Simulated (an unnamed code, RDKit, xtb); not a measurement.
# C3H6F2O2Si: ranking a sample of isomers

A sample of isomers of C3H6F2O2Si is drawn. Aim: find which of them has the lowest free energy at 298.15 K, then its properties. The sample is small against all isomers, and the most stable one of this formula need not be in it.

Plan: many cheap relaxations first (GFN2-xTB), then density-functional screening, relaxation at B3LYP-D3(BJ)/def2-SVP, vibrations (at GFN2-xTB) and a final energy. The numbers are computed, not measured.

### Step 1. Possible bonding patterns

Isomers were taken from a list of plausible structures; this is a sample, not all of them. That gives 11 candidates.

```tsv
label	SMILES	spin
c021	O=C(C[SiH2]O)C(F)F	singlet
c050	C[C@]1(O[SiH](F)F)CO1	singlet
c162	C[C@H](C(=O)O)[SiH](F)F	singlet
c189	F[Si]1(F)COCCO1	singlet
c246	C=C(O[SiH3])OC(F)F	singlet
c294	C[Si@@]1(F)OCO[C@H]1F	singlet
c348	O=C(CC(F)F)O[SiH3]	singlet
c429	F[C@@H]1OCOC[Si@H]1F	singlet
c579	FC(F)O[C@@H]1C[SiH2]O1	singlet
c632	O=C(O)C[Si@H](F)CF	singlet
c793	FC1(F)CO[SiH2]OC1	singlet
```

Candidates are built by distance geometry, with a force field where one applies, in up to four conformers (letters a to d).

### Step 2. Cheap relaxation of all starts

All 28 starts are relaxed the same way. One of them, c189a (taken from a list of plausible isomers, embedded by distance geometry and MMFF94), in full:

Contents of start.xyz:

```xyz
14
c189a
C     -0.665488     0.684052    -1.258889
C      1.243707     1.012097     0.164852
C      0.618189     0.091172     1.312799
F     -1.409393    -2.072722    -1.187134
F     -2.664763    -0.469252     0.546930
O      0.152978     1.633012    -0.576548
O     -0.004336    -1.092871     0.835976
Si    -1.301284    -0.805467    -0.240217
H     -0.113509     0.336813    -2.100657
H     -1.545030     1.245181    -1.638606
H      1.818000     0.390092    -0.468195
H      1.846192     1.768156     0.632878
H     -0.043925     0.695088     1.954758
H      1.467966    -0.238485     1.989321
```

Command:

```
$ xtb start.xyz --gfn 2 --opt
```

Log, shortened:

```text
* xtb version 6.7.1
[...]
          :  # basis functions                  44          :
[...]
          :  # electrons                        48          :
[...]
          :  Hamiltonian                  GFN2-xTB          :
[...]
          :  net charge                          0          :
          :  unpaired electrons                  0          :
[...]
   *** convergence criteria satisfied after 13 iterations ***
[...]
   *** GEOMETRY OPTIMIZATION CONVERGED AFTER 15 ITERATIONS ***
[...]
   *** convergence criteria satisfied after 3 iterations ***
[...]
         ::                     SUMMARY                     ::
         :::::::::::::::::::::::::::::::::::::::::::::::::::::
         :: total energy             -28.967320762123 Eh    ::
         :: gradient norm              0.000803320723 Eh/a0 ::
         :: HOMO-LUMO gap              6.809284388152 eV    ::
         ::.................................................::
         :: SCC energy               -29.153388850614 Eh    ::
         :: -> isotropic ES            0.075858786012 Eh    ::
         :: -> anisotropic ES         -0.000297272148 Eh    ::
         :: -> anisotropic XC         -0.002450922006 Eh    ::
         :: -> dispersion             -0.009973817856 Eh    ::
         :: repulsion energy           0.186068088491 Eh    ::
         :: add. restraining           0.000000000000 Eh    ::
         :: total charge              -0.000000000000 e     ::
         :::::::::::::::::::::::::::::::::::::::::::::::::::::
[...]
        24        2.0000           -0.4058766             -11.0445 (HOMO)
        25                         -0.1556400              -4.2352 (LUMO)
[...]
     #   Z          covCN         q      C6AA      α(0)
     1   6          3.594    -0.022    21.607     6.731
     2   6          3.700     0.064    19.655     6.340
     3   6          3.770     0.060    19.607     6.310
     4   9          0.705    -0.245    11.722     4.043
     5   9          0.705    -0.238    11.643     4.029
     6   8          1.706    -0.325    19.428     5.951
     7   8          1.620    -0.318    19.353     5.938
     8  14          3.165     0.702   139.340    25.069
     9   1          0.923     0.038     2.471     2.458
    10   1          0.925     0.067     2.119     2.276
    11   1          0.923     0.033     2.538     2.492
    12   1          0.924     0.063     2.166     2.301
    13   1          0.924     0.059     2.214     2.327
    14   1          0.924     0.061     2.189     2.314
[...]
     #   Z sym  total        # sym  WBO       # sym  WBO       # sym  WBO
 ---------------------------------------------------------------------------
     1   6      3.937 --     6      0.986    10      0.975     9      0.973
                             8      0.852
     2   6      3.962 --     6      1.005     3      0.997    11      0.969
                            12      0.965
     3   6      3.932 --     2      0.997    13      0.972    14      0.970
                             7      0.968
     4   9      1.211 --     8      1.077
     5   9      1.222 --     8      1.086
     6   8      2.073 --     2      1.005     1      0.986
     7   8      2.333 --     8      1.198     3      0.968
     8  14      4.233 --     7      1.198     5      1.086     4      1.077
                             1      0.852
     9   1      0.999 --     1      0.973
[...]
molecular dipole:
                 x           y           z       tot (Debye)
 q only:        0.779       0.414       0.065
   full:        1.045       0.600       0.037       3.065
molecular quadrupole (traceless):
[...]
          | TOTAL ENERGY              -28.967320762123 Eh   |
          | GRADIENT NORM               0.000803320723 Eh/α |
          | HOMO-LUMO GAP               6.809284388152 eV   |
           -------------------------------------------------
[...]
```

### Step 3. What the search left

28 of the 28 relaxations converged; 2 ended on a minimum already found. 26 distinct structures remain, the lowest 22 here:

```tsv
label	start	SMILES after	spin	energy (kcal/mol)
c050a	drawn	C[C@]1(O[SiH](F)F)CO1	singlet	0.0
c050c	drawn	C[C@]1(O[SiH](F)F)CO1	singlet	2.3
c050b	drawn	C[C@]1(O[SiH](F)F)CO1	singlet	2.6
c050d	drawn	C[C@]1(O[SiH](F)F)CO1	singlet	3.1
c189a	drawn	F[Si]1(F)COCCO1	singlet	8.6
c162a	drawn	C[C@H](C(=O)O)[SiH](F)F	singlet	18.6
c162d	drawn	C[C@H](C(=O)O)[SiH](F)F	singlet	19.1
c162b	drawn	C[C@H](C(=O)O)[SiH](F)F	singlet	19.1
c162c	drawn	C[C@H](C(=O)O)[SiH](F)F	singlet	19.7
c793a	drawn	FC1(F)CO[SiH2]OC1	singlet	38.3
c294a	drawn	C[Si@@]1(F)OCO[C@H]1F	singlet	45.8
c348a	drawn	O=C(CC(F)F)O[SiH3]	singlet	61.3
c348b	drawn	O=C(CC(F)F)O[SiH3]	singlet	61.7
c348c	drawn	O=C(CC(F)F)O[SiH3]	singlet	63.4
c632c	drawn	O=C(O)C[Si@H](F)CF	singlet	67.2
c632d	drawn	O=C(O)C[Si@H](F)CF	singlet	67.8
c632a	drawn	O=C(O)C[Si@H](F)CF	singlet	68.0
c632b	drawn	O=C(O)C[Si@H](F)CF	singlet	68.2
c246a	drawn	C=C(O[SiH3])OC(F)F	singlet	76.9
c246b	drawn	C=C(O[SiH3])OC(F)F	singlet	78.0
c429a	drawn	F[C@@H]1OCOC[Si@H]1F	singlet	80.2
c021d	drawn	O=C(C[SiH2]O)C(F)F	singlet	81.6
```

### Step 4. Single points on the low minima

A choice of the minima (the low ones first, few conformers of a pattern, up to a cap) and the lowest that fell apart get a single point at r2SCAN-D4/def2-SVP on the tight-binding geometry, and one at HF/STO-3G for comparison. The lowest singlets are also tried as triplets at the same geometry (label ending in t). Within 30 kcal/mol but not screened, among others: c050b, c050d, c162b, c162c. The first, c050a:

Contents of input.yaml:

```yaml
crystal:
  periodic: [false, false, false]
  atoms:
    - {symbol: C, position_ang: [0.686187, -0.101223, 2.547572]}
    - {symbol: C, position_ang: [0.235276, 0.227606, 1.148220]}
    - {symbol: C, position_ang: [-0.401245, 1.501192, 0.798383]}
    - {symbol: F, position_ang: [0.404698, -2.905740, -0.239474]}
    - {symbol: F, position_ang: [1.932122, -1.595830, -1.748758]}
    - {symbol: O, position_ang: [1.004508, -0.384484, 0.185352]}
    - {symbol: O, position_ang: [-1.123953, 0.290763, 0.890223]}
    - {symbol: Si, position_ang: [0.584442, -1.473628, -0.918196]}
    - {symbol: H, position_ang: [0.635480, -1.178077, 2.692320]}
    - {symbol: H, position_ang: [1.713608, 0.226640, 2.682551]}
    - {symbol: H, position_ang: [0.041854, 0.389386, 3.270842]}
    - {symbol: H, position_ang: [-0.544313, -1.201464, -1.760888]}
    - {symbol: H, position_ang: [-0.620857, 2.228799, 1.569343]}
    - {symbol: H, position_ang: [-0.279683, 1.888453, -0.204925]}
basis:
  gaussian:
    orbitals: def2-SVP
hamiltonian:
  xc: {name: r2SCAN}
  dispersion: d4
scf:
  lower_state_search: off
```

Command:

```
$ dft run input.yaml --threads 4 --pin off --max-ram 7830MiB --events-out events.jsonl --progress --plain --runs-dir runs
```

Log, shortened:

```text
Warning: RAYON_NUM_THREADS=4 ignored (pool sized by the plan → 4); use --threads N
Functional definition: r2SCAN
  name "r2SCAN"
[...]
1600 factors; their error is unknown
[...]
mean field -20598.42898283 eV, -756.9783030023 hartree, gradient 8.8e-6 eV, S^2 0.000000; 0 other end points of the search recorded, 0 dependent functions left out
reference -20598.42899357 eV, -756.9783033971 hartree; 36, 36 occupied and 110, 110 virtual orbitals, 1600 factors
Total energy: -20598.51613673 eV, -756.9815058492 hartree
Checks for a lower state left out: stability, starts, cluster_reference, orbital_swaps, neighbouring_geometries, increment
```

Wall time 2 s (4 threads of Arm Neoverse V1, shared host); peak memory 0.2 GiB.

Relative energies in kcal/mol, each column from its lowest structure that stays in one piece:

```tsv
label	SMILES	spin	GFN2-xTB	HF/STO-3G	r2SCAN-D4/def2-SVP
c162a	C[C@H](C(=O)O)[SiH](F)F	singlet	18.6	30.9	0.0
c162d	C[C@H](C(=O)O)[SiH](F)F	singlet	19.1	29.6	1.0
c189a	F[Si]1(F)COCCO1	singlet	8.6	0.0	3.1
c050c	C[C@]1(O[SiH](F)F)CO1	singlet	2.3	33.5	17.4
c050a	C[C@]1(O[SiH](F)F)CO1	singlet	0.0	32.5	17.5
c162at	C[C@H](C(=O)O)[SiH](F)F	triplet	–	–	121.1
c189at	F[Si]1(F)COCCO1	triplet	–	–	148.4
```

Measured from c162a, GFN2-xTB misplaces c050a by 36 kcal/mol against r2SCAN-D4/def2-SVP, so minima dropped on its energies alone could hide the lowest isomer.

### Step 5. Refinement at B3LYP-D3(BJ)/def2-SVP

3 candidates are relaxed at B3LYP-D3(BJ)/def2-SVP (chosen among the lowest in one piece, one conformer a pattern). The first, c162a:

Contents of input.yaml:

```yaml
crystal:
  periodic: [false, false, false]
  atoms:
    - {symbol: C, position_ang: [1.912158, -1.103879, 0.033898]}
    - {symbol: C, position_ang: [0.893276, -0.279635, 0.825741]}
    - {symbol: C, position_ang: [0.172311, 0.677774, -0.079109]}
    - {symbol: F, position_ang: [2.293380, -0.291021, 3.285432]}
    - {symbol: F, position_ang: [0.603175, 1.524655, 3.033922]}
    - {symbol: O, position_ang: [0.683692, 1.329249, -0.951158]}
    - {symbol: O, position_ang: [-1.129752, 0.764989, 0.217900]}
    - {symbol: Si, position_ang: [1.719300, 0.738482, 2.204950]}
    - {symbol: H, position_ang: [1.403584, -1.755028, -0.674225]}
    - {symbol: H, position_ang: [2.509666, -1.718443, 0.702230]}
    - {symbol: H, position_ang: [2.571236, -0.444145, -0.524200]}
    - {symbol: H, position_ang: [0.143838, -0.939186, 1.275348]}
    - {symbol: H, position_ang: [-1.568071, 1.420685, -0.347020]}
    - {symbol: H, position_ang: [2.759840, 1.662362, 1.835307]}
basis:
  gaussian:
    orbitals: def2-SVP
hamiltonian:
  xc: {name: B3LYP}
  dispersion: d3bj
scf:
  lower_state_search: "off"
relax:
  f_tol: 0.006
```

Command:

```
$ dft run input.yaml --threads 4 --pin off --max-ram 7830MiB --events-out events.jsonl --progress --plain --runs-dir runs
```

Log, shortened:

```text
Warning: RAYON_NUM_THREADS=4 ignored (pool sized by the plan → 4); use --threads N
[...]
Functional definition: B3LYP
  name "B3LYP"
[...]
1550 factors; integrals over basis functions are off by at most 3.4e-4 eV
[...]
mean field -20606.46013346 eV, -757.2734423445 hartree, gradient 4.8e-6 eV, S^2 0.000000; 0 other end points of the search recorded, 0 dependent functions left out
[...]
reference -20606.46038311 eV, -757.2734515188 hartree; 36, 36 occupied and 110, 110 virtual orbitals, 1550 factors
relax step   1: F+E_penalty+E_count = -20607.04266161 eV  Δ(F+E_penalty+E_count) = +0.000e0 eV  max|allowed force component| = 7.807e-1 eV/Å  Δτ_max = 0.0000 Å  (17 SCF iters, accepted)
[...]
relax step   4: F+E_penalty+E_count = -20607.14783953 eV  Δ(F+E_penalty+E_count) = -3.737e-4 eV  max|allowed force component| = 2.404e-1 eV/Å  Δτ_max = 0.0207 Å  (21 SCF iters, accepted)
[...]
Atom 5 at     0.580655     1.226907    -1.042972 Å, force    -0.000634     0.000585    -0.000427 eV/Å
Atom 6 at    -1.158032     0.825265     0.318535 Å, force     0.000151     0.000154    -0.000762 eV/Å
Atom 7 at     1.681058     0.690243     2.204819 Å, force    -0.001115    -0.000335     0.001381 eV/Å
Atom 8 at     1.509556    -1.719419    -0.709803 Å, force     0.000568     0.001047     0.000524 eV/Å
Atom 9 at     2.556143    -1.685400     0.730825 Å, force    -0.000721     0.000711     0.000705 eV/Å
Atom 10 at     2.633353    -0.367179    -0.476265 Å, force     0.001689    -0.000904    -0.001088 eV/Å
Atom 11 at     0.158000    -0.959512     1.303021 Å, force    -0.000742     0.000873     0.000647 eV/Å
Atom 12 at    -1.559729     1.482022    -0.276428 Å, force     0.000974    -0.000377     0.000692 eV/Å
Atom 13 at     2.828391     1.515956     1.779789 Å, force    -0.000871    -0.000512     0.000478 eV/Å
Dipole moment:    -0.100118    -0.163273    -0.152714 e Å
Checks for a lower state left out: stability, starts, cluster_reference, orbital_swaps, neighbouring_geometries, increment
```

Run time: 34 s. Hardware: 4 threads of Arm Neoverse V1, shared host; peak memory 0.38 GiB.

Energy change by step (eV): 0.0000, -0.0877, -0.1048, -0.1052, -0.1084, -0.1088, -0.1093, -0.1097, -0.1103, -0.1105, -0.1107, -0.1103, -0.1107, -0.1107.

After the run. Bond lengths: C1–C2 1.537 Å, C2–C3 1.508 Å, C3–O6 1.207 Å, C3–O7 1.346 Å, C2–Si8 1.879 Å, F4–Si8 1.619 Å, F5–Si8 1.616 Å, C1–H9 1.100 Å, C1–H10 1.100 Å, C1–H11 1.100 Å, C2–H12 1.102 Å, O7–H13 0.973 Å, Si8–H14 1.476 Å. Some angles: C1–C2–C3 112.0°, C1–C2–Si8 109.2°, C3–C2–Si8 109.6°, C2–C3–O6 124.9°, C2–C3–O7 112.1°, O6–C3–O7 123.0°, C2–Si8–F4 107.4°, C2–Si8–F5 110.2°, F4–Si8–F5 107.4°, C1–C2–H12 111.7°.

### Step 6. Ranking at B3LYP-D3(BJ)/def2-SVP

```tsv
label	spin	r2SCAN-D4/def2-SVP (kcal/mol)	B3LYP-D3(BJ)/def2-SVP, relaxed (kcal/mol)	time
c162a	singlet	0.0	0.0	34 s
c189a	singlet	3.1	3.0	24 s
c050c	singlet	17.4	16.2	64 s
```

c162a: Bond lengths: C1–C2 1.537 Å, C2–C3 1.508 Å, C3–O6 1.207 Å, C3–O7 1.346 Å, C2–Si8 1.879 Å, F4–Si8 1.619 Å, F5–Si8 1.616 Å, C1–H9 1.100 Å, C1–H10 1.100 Å, C1–H11 1.100 Å, C2–H12 1.102 Å, O7–H13 0.973 Å, Si8–H14 1.476 Å. Some angles: C1–C2–C3 112.0°, C1–C2–Si8 109.2°, C3–C2–Si8 109.6°, C2–C3–O6 124.9°, C2–C3–O7 112.1°, O6–C3–O7 123.0°, C2–Si8–F4 107.4°, C2–Si8–F5 110.2°, F4–Si8–F5 107.4°, C1–C2–H12 111.7°.

c189a: Bond lengths: C2–C3 1.523 Å, C1–O6 1.430 Å, C2–O6 1.414 Å, C3–O7 1.427 Å, C1–Si8 1.875 Å, F4–Si8 1.611 Å, F5–Si8 1.614 Å, O7–Si8 1.641 Å, C1–H9 1.110 Å, C1–H10 1.101 Å, C2–H11 1.110 Å, C2–H12 1.101 Å, C3–H13 1.105 Å, C3–H14 1.102 Å. Some angles: C2–C3–O7 111.8°, C3–C2–O6 112.3°, C1–O6–C2 114.0°, O6–C1–Si8 109.0°, C3–O7–Si8 121.8°, C1–Si8–F4 113.3°, C1–Si8–F5 112.0°, C1–Si8–O7 106.2°, F4–Si8–F5 105.7°, F4–Si8–O7 108.6°.

c050c: Bond lengths: C1–C2 1.503 Å, C2–C3 1.470 Å, C2–O6 1.395 Å, C2–O7 1.405 Å, C3–O7 1.442 Å, F4–Si8 1.615 Å, F5–Si8 1.608 Å, O6–Si8 1.647 Å, C1–H9 1.100 Å, C1–H10 1.098 Å, C1–H11 1.101 Å, Si8–H12 1.466 Å, C3–H13 1.096 Å, C3–H14 1.097 Å. Some angles: C1–C2–C3 124.1°, C1–C2–O6 111.5°, C1–C2–O7 117.4°, C3–C2–O6 118.9°, C3–C2–O7 60.2°, O6–C2–O7 114.7°, C2–C3–O7 57.7°, C2–O6–Si8 126.2°, C2–O7–C3 62.1°, F4–Si8–F5 107.1°.

### Step 7. Harmonic analysis of the finalists

The lowest few in one piece go on as finalists. In this search the thermal terms come from GFN2-xTB at its own nearest minimum. The first, c162a:

Contents of start.xyz:

```xyz
14
c162a
C      1.960442    -1.061096     0.048039
C      0.877591    -0.283181     0.812970
C      0.114697     0.657121    -0.086151
F      2.195573    -0.376109     3.308682
F      0.589934     1.641240     2.923955
O      0.580655     1.226907    -1.042972
O     -1.158032     0.825265     0.318535
Si     1.681058     0.690243     2.204819
H      1.509556    -1.719419    -0.709803
H      2.556143    -1.685400     0.730825
H      2.633353    -0.367179    -0.476265
H      0.158000    -0.959512     1.303021
H     -1.559729     1.482022    -0.276428
H      2.828391     1.515956     1.779789
```

Command:

```
$ xtb start.xyz --gfn 2 --ohess tight
```

Log, shortened:

```text
* xtb version 6.7.1
[...]
          :  # basis functions                  44          :
[...]
          :  # electrons                        48          :
[...]
          :  Hamiltonian                  GFN2-xTB          :
[...]
          :  net charge                          0          :
          :  unpaired electrons                  0          :
[...]
   *** convergence criteria satisfied after 12 iterations ***
[...]
   *** GEOMETRY OPTIMIZATION CONVERGED AFTER 16 ITERATIONS ***
[...]
   *** convergence criteria satisfied after 3 iterations ***
[...]
         ::                     SUMMARY                     ::
         :::::::::::::::::::::::::::::::::::::::::::::::::::::
         :: total energy             -28.951335941772 Eh    ::
         :: gradient norm              0.000332152287 Eh/a0 ::
         :: HOMO-LUMO gap              4.926919573592 eV    ::
         ::.................................................::
         :: SCC energy               -29.163896344961 Eh    ::
         :: -> isotropic ES            0.088786899635 Eh    ::
         :: -> anisotropic ES          0.000531163711 Eh    ::
         :: -> anisotropic XC         -0.001943584222 Eh    ::
         :: -> dispersion             -0.009573812237 Eh    ::
         :: repulsion energy           0.212560403189 Eh    ::
         :: add. restraining           0.000000000000 Eh    ::
         :: total charge              -0.000000000000 e     ::
         :::::::::::::::::::::::::::::::::::::::::::::::::::::
[...]
        24        2.0000           -0.4246983             -11.5566 (HOMO)
        25                         -0.2436374              -6.6297 (LUMO)
[...]
molecular dipole:
                 x           y           z       tot (Debye)
 q only:        0.105      -0.158      -0.003
   full:       -0.153      -0.212      -0.348       1.107
molecular quadrupole (traceless):
[...]
          | TOTAL ENERGY              -28.951335941773 Eh   |
          | TOTAL ENTHALPY            -28.848009840150 Eh   |
          | TOTAL FREE ENERGY         -28.894480321973 Eh   |
          | GRADIENT NORM               0.000332122963 Eh/α |
[...]
```

### Step 8. Zero-point energy and free-energy terms

As xtb prints them, at 298.15 K, with its own treatment of low modes:

```tsv
label	SMILES	spin	lowest mode (cm⁻¹)	zero-point (kcal/mol)	G − E (kcal/mol)
c162a	C[C@H](C(=O)O)[SiH](F)F	singlet	31	58.0	35.7
c189a	F[Si]1(F)COCCO1	singlet	53	60.8	39.8
c050c	C[C@]1(O[SiH](F)F)CO1	singlet	28	58.3	36.3
```

### Step 9. The final energy

Single points at CCSD(T)/def2-SVP + MP2/def2-TZVPP - MP2/def2-SVP on the refined geometries decide the order.

c162a, CCSD(T)/def2-SVP:

Contents of input.yaml:

```yaml
crystal:
  periodic: [false, false, false]
  atoms:
    - {symbol: C, position_ang: [1.960442, -1.061096, 0.048039]}
    - {symbol: C, position_ang: [0.877591, -0.283181, 0.812970]}
    - {symbol: C, position_ang: [0.114697, 0.657121, -0.086151]}
    - {symbol: F, position_ang: [2.195573, -0.376109, 3.308682]}
    - {symbol: F, position_ang: [0.589934, 1.641240, 2.923955]}
    - {symbol: O, position_ang: [0.580655, 1.226907, -1.042972]}
    - {symbol: O, position_ang: [-1.158032, 0.825265, 0.318535]}
    - {symbol: Si, position_ang: [1.681058, 0.690243, 2.204819]}
    - {symbol: H, position_ang: [1.509556, -1.719419, -0.709803]}
    - {symbol: H, position_ang: [2.556143, -1.685400, 0.730825]}
    - {symbol: H, position_ang: [2.633353, -0.367179, -0.476265]}
    - {symbol: H, position_ang: [0.158000, -0.959512, 1.303021]}
    - {symbol: H, position_ang: [-1.559729, 1.482022, -0.276428]}
    - {symbol: H, position_ang: [2.828391, 1.515956, 1.779789]}
basis:
  gaussian:
    orbitals: def2-SVP
correlation:
  method: ccsd_t
  frozen_orbitals: {C: 1, O: 1, H: 0, F: 1, Si: 5}
```

Command:

```
$ dft run input.yaml --threads 4 --pin off --max-ram 7830MiB --events-out events.jsonl --progress --plain --runs-dir runs
```

Log, shortened:

```text
Warning: RAYON_NUM_THREADS=4 ignored (pool sized by the plan → 4); use --threads N
Functional definition: HF
  name "HF"
[...]
1426 factors; integrals over basis functions are off by at most 1.1e-3 eV
[...]
mean field -20526.51012723 eV, -754.3353338075 hartree, gradient 7.3e-6 eV, S^2 0.000000; 0 other end points of the search recorded, 0 dependent functions left out
12 core orbitals not correlated: weight in the atoms' cores, before any rotation towards them, 1.000 or more for the frozen orbitals, at most 0.000 for the correlated occupied ones
reference -20526.51012723 eV, -754.3353338075 hartree; 24, 24 occupied and 110, 110 virtual orbitals, 1426 factors
second order -33.68180839 eV of doubles, -0.00000000 eV of singles
cycle   1  -33.85984446 eV  change   -1.8e-1 eV  update   1.4e-1
[...]
cycle   9  -34.87562876 eV  change   -1.5e-5 eV  update   3.3e-5
perturbative correction -0.91001067 eV, -0.0334422754 hartree
Total energy: -20562.29576667 eV, -755.6504318003 hartree
```

Run time: 39 s. Hardware: 4 threads of Arm Neoverse V1, shared host; peak memory 1.4 GiB.

(Continued in part 2 of 2.)
